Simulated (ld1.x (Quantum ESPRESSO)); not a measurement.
# Pseudopotential generation for samarium: RRKJ, PBE

Do these settings give a usable potential? It is generated, then checked for transferability, scattering, ghosts and hardness.

Method: ld1.x (Quantum ESPRESSO) 7.5, PBE, scalar-relativistic.

## (1) Settings

The settings as typed:

```json
{"element": "samarium (Sm, Z = 62)", "type": "norm-conserving RRKJ (Kleinman–Bylander form)", "frozen core": "[Xe]", "valence charge": "8", "reference configuration": "4f6 5d0.5 6s1.5 6p0", "partial waves": "6p (bound, empty): rc 4.20 bohr; 5d (bound): rc 3.45 bohr; 4f (bound): rc 0.90 bohr; 6s (bound): rc 3.25 bohr", "local potential": "the s channel", "core correction": "a·sin(br)/r model core inside 0.40 bohr"}
```

## (2) Generation

Contents of Sm.in:

```
 &input
   title='Sm', zed=62., rel=1, dft='PBE', iswitch=3,
   config='[Xe] 4f6 5d0.5 6s1.5 6p0',
   nld=4, rlderiv=4.55, eminld=-2.0, emaxld=5.0, deld=0.02
 /
 &inputp
   pseudotype=2, tm=.false., lloc=0,
   nlcc=.true., rcore=0.40,
   file_pseudopw='Sm.UPF', file_wfcaegen='ae.wfc', file_wfcncgen='nc.wfc', file_beta='beta', file_chi='chi'
 /
4
6P  2  1   0.00   0.00  4.20  4.20  0.0
5D  3  2   0.50   0.00  3.45  3.45  0.0
4F  4  3   6.00   0.00  0.90  0.90  0.0
6S  1  0   1.50   0.00  3.25  3.25  0.0
 &test
   configts(1)='4f6 5d0.5 6s1.5 6p0'
 /
```

Started as:

```
$ ld1.x < Sm.in > Sm.out
```

The output, Sm.out (without the banner and most projector matrices):

```text
     Program LD1 v.7.5
     --------------------------- All-electron run ----------------------------

     Sm
     scalar relativistic calculation

     atomic number is 62.00
     dft =PBE   lsd =0 sic =0 latt =0  beta=0.20 tr2=1.0E-14
     Exchange-correlation= PBE
                           (   1   4   3   4   0   0   0)
     mesh =1259 r(mesh) =  99.27220 a.u. xmin = -7.00 dx = 0.01250
     1 Ry =  13.60569312 eV, c = 137.03599908

     n l     nl                  e(Ry)          e(Ha)          e(eV)
     1 0     1S 1( 2.00)     -3430.8957     -1715.4478    -46679.7135
     2 0     2S 1( 2.00)      -560.6038      -280.3019     -7627.4038
     2 1     2P 1( 6.00)      -500.0426      -250.0213     -6803.4258
     3 0     3S 1( 2.00)      -122.7957       -61.3978     -1670.7202
     3 1     3P 1( 6.00)      -103.8668       -51.9334     -1413.1804
     4 0     4S 1( 2.00)       -24.3676       -12.1838      -331.5380
     4 1     4P 1( 6.00)       -18.1481        -9.0740      -246.9172
     3 2     3D 1(10.00)       -78.2542       -39.1271     -1064.7028
     5 0     5S 1( 2.00)        -3.1345        -1.5672       -42.6464
     5 1     5P 1( 6.00)        -1.6648        -0.8324       -22.6502
     4 2     4D 1(10.00)        -9.4252        -4.7126      -128.2369
     4 3     4F 1( 6.00)        -0.1395        -0.0697        -1.8975
     5 2     5D 1( 0.50)        -0.1000        -0.0500        -1.3601
     6 0     6S 1( 1.50)        -0.2480        -0.1240        -3.3746
     6 1     6P 1( 0.00)        -0.0818        -0.0409        -1.1133

     final scf error:  1.1E-15 reached in  29 iterations

     Etot =  -20854.360837 Ry,  -10427.180418 Ha, -283738.033819 eV

     Ekin =   22293.693654 Ry,   11146.846827 Ha,  303321.154434 eV
     Encl =  -50772.232309 Ry,  -25386.116154 Ha, -690791.411964 eV
     Eh   =    8094.726123 Ry,    4047.363061 Ha,  110134.359539 eV
     Exc  =    -470.548304 Ry,    -235.274152 Ha,   -6402.135828 eV

     normalization and overlap integrals

     s(1S/1S) =  1.000000  <r> =   0.0227  <r2> =    0.0007  r(max) =   0.0144
     s(2S/2S) =  1.000000  <r> =   0.0970  <r2> =    0.0111  r(max) =   0.0819
     s(2P/2P) =  1.000000  <r> =   0.0855  <r2> =    0.0089  r(max) =   0.0662
     s(3S/3S) =  1.000000  <r> =   0.2549  <r2> =    0.0742  r(max) =   0.2341
     s(3P/3P) =  1.000000  <r> =   0.2533  <r2> =    0.0743  r(max) =   0.2283
     s(4S/4S) =  1.000000  <r> =   0.5791  <r2> =    0.3784  r(max) =   0.5408
     s(4P/4P) =  1.000000  <r> =   0.6132  <r2> =    0.4276  r(max) =   0.5615
     s(3D/3D) =  1.000000  <r> =   0.2310  <r2> =    0.0627  r(max) =   0.1869
     s(5S/5S) =  1.000000  <r> =   1.4111  <r2> =    2.2423  r(max) =   1.2654
     s(5P/5P) =  1.000000  <r> =   1.6654  <r2> =    3.1598  r(max) =   1.4339
     s(4D/4D) =  1.000000  <r> =   0.6705  <r2> =    0.5219  r(max) =   0.5903
     s(4F/4F) =  1.000001  <r> =   1.0264  <r2> =    1.5108  r(max) =   0.6129
     s(5D/5D) =  1.000000  <r> =   3.5347  <r2> =   16.0249  r(max) =   2.2208
     s(6S/6S) =  1.000000  <r> =   4.4019  <r2> =   22.0881  r(max) =   3.7075
     s(6P/6P) =  1.000000  <r> =   6.2948  <r2> =   45.7773  r(max) =   5.1313

     ------------------------ End of All-electron run ------------------------

     --------------------- Generating NC pseudopotential ---------------------

      Generating local pot.: lloc=0, matching radius rcloc =   3.2500

      Computing core charge for nlcc:

       r > 0.40 : true rho core
       r < 0.40 : rho core = a sin(br)/r    a=  91.09  b=   4.90

      Integrated core pseudo-charge :  31.24

      Wfc   6P  rcut= 4.149  Estimated cut-off energy=        9.90 Ry
      This function has    0 nodes for 0 < r <    4.149

      Wfc   5D  rcut= 3.483  Estimated cut-off energy=       19.16 Ry
      This function has    0 nodes for 0 < r <    3.483

      Wfc   4F  rcut= 0.903  Estimated cut-off energy=      360.54 Ry
      This function has    0 nodes for 0 < r <    0.903

     ------------------- End of pseudopotential generation -------------------

     [... the all-electron block is printed once more ...]


     Computing logarithmic derivative in   4.55687
     Message from routine compute phi:
     negative determinant

      ld=  -0.163817 f2ae  0.069661 faenor  0.573485
     Computing logarithmic derivative in   4.55687
     Computing the partial wave expansion
       no projector for channel:   0
     R is outside the sphere for l=    1 j= 0.00
     R is outside the sphere for l=    2 j= 0.00
     R is outside the sphere for l=    3 j= 0.00

     ---------------------- Testing the pseudopotential ----------------------

     Sm
     scalar relativistic calculation

     atomic number is 62.00   valence charge is  8.00
     dft =PBE   lsd =0 sic =0 latt =0  beta=0.20 tr2=1.0E-14
     mesh =1259 r(mesh) =  99.27220 xmin = -7.00 dx = 0.01250

     n l     nl             e AE (Ry)        e PS (Ry)    De AE-PS (Ry)
     4 3     4F   1( 6.00)       -0.13947       -0.13947        0.00000
     3 2     5D   1( 0.50)       -0.09997       -0.09997        0.00000
     1 0     6S   1( 1.50)       -0.24803       -0.24803        0.00000
     2 1     6P   1( 0.00)       -0.08183       -0.08183       -0.00000

     eps = 6.6E-15  iter =  8

     Etot =  -20854.360837 Ry,  -10427.180418 Ha, -283738.033819 eV
     Etotps =  -127.828326 Ry,     -63.914163 Ha,   -1739.192983 eV

     Ekin =     167.418456 Ry,      83.709228 Ha,    2277.844132 eV
     Encl =     -56.938454 Ry,     -28.469227 Ha,    -774.687135 eV
     Ehrt =      40.848023 Ry,      20.424012 Ha,     555.765666 eV
     Ecxc =    -104.706090 Ry,     -52.353045 Ha,   -1424.598935 eV
     (Ecc =     -86.376483 Ry,     -43.188242 Ha,   -1175.211923 eV)
     Epseu=    -174.450261 Ry,     -87.225130 Ha,   -2373.516711 eV

     ---------------------- End of pseudopotential test ----------------------
```

It took 2.4 s on 1 thread of Intel Xeon 6975P-C, shared host. (Generation and the later configuration tests together.)

All-electron and pseudo partial waves u(r) = r·R(r), from the program's wave files:

| r (bohr) | 4f AE | 4f PS |
| --- | --- | --- |
| 0.210 | 0.3488 | 0.1233 |
| 0.420 | 0.8745 | 0.8268 |
| 0.630 | 1.0023 | 1.0922 |
| 0.840 | 0.9181 | 0.9197 |
| 1.050 | 0.7822 | 0.7822 |
| 1.260 | 0.6516 | 0.6516 |
| 1.470 | 0.5394 | 0.5394 |
| 1.680 | 0.4465 | 0.4465 |
| 1.890 | 0.3709 | 0.3709 |
| 2.100 | 0.3097 | 0.3097 |
| 2.310 | 0.2602 | 0.2602 |
| 2.520 | 0.2202 | 0.2202 |
| 2.730 | 0.1876 | 0.1876 |
| 2.940 | 0.1610 | 0.1610 |
| 3.150 | 0.1391 | 0.1391 |
| 3.360 | 0.1210 | 0.1210 |
| 3.570 | 0.1059 | 0.1059 |
| 3.780 | 0.0932 | 0.0932 |
| 3.990 | 0.0823 | 0.0823 |
| 4.200 | 0.0730 | 0.0730 |
| 4.410 | 0.0650 | 0.0650 |
| 4.620 | 0.0580 | 0.0580 |
| 4.830 | 0.0518 | 0.0518 |
| 5.040 | 0.0464 | 0.0464 |
| 5.250 | 0.0416 | 0.0416 |
| 5.460 | 0.0374 | 0.0374 |

(Continued in part 2 of 2.)
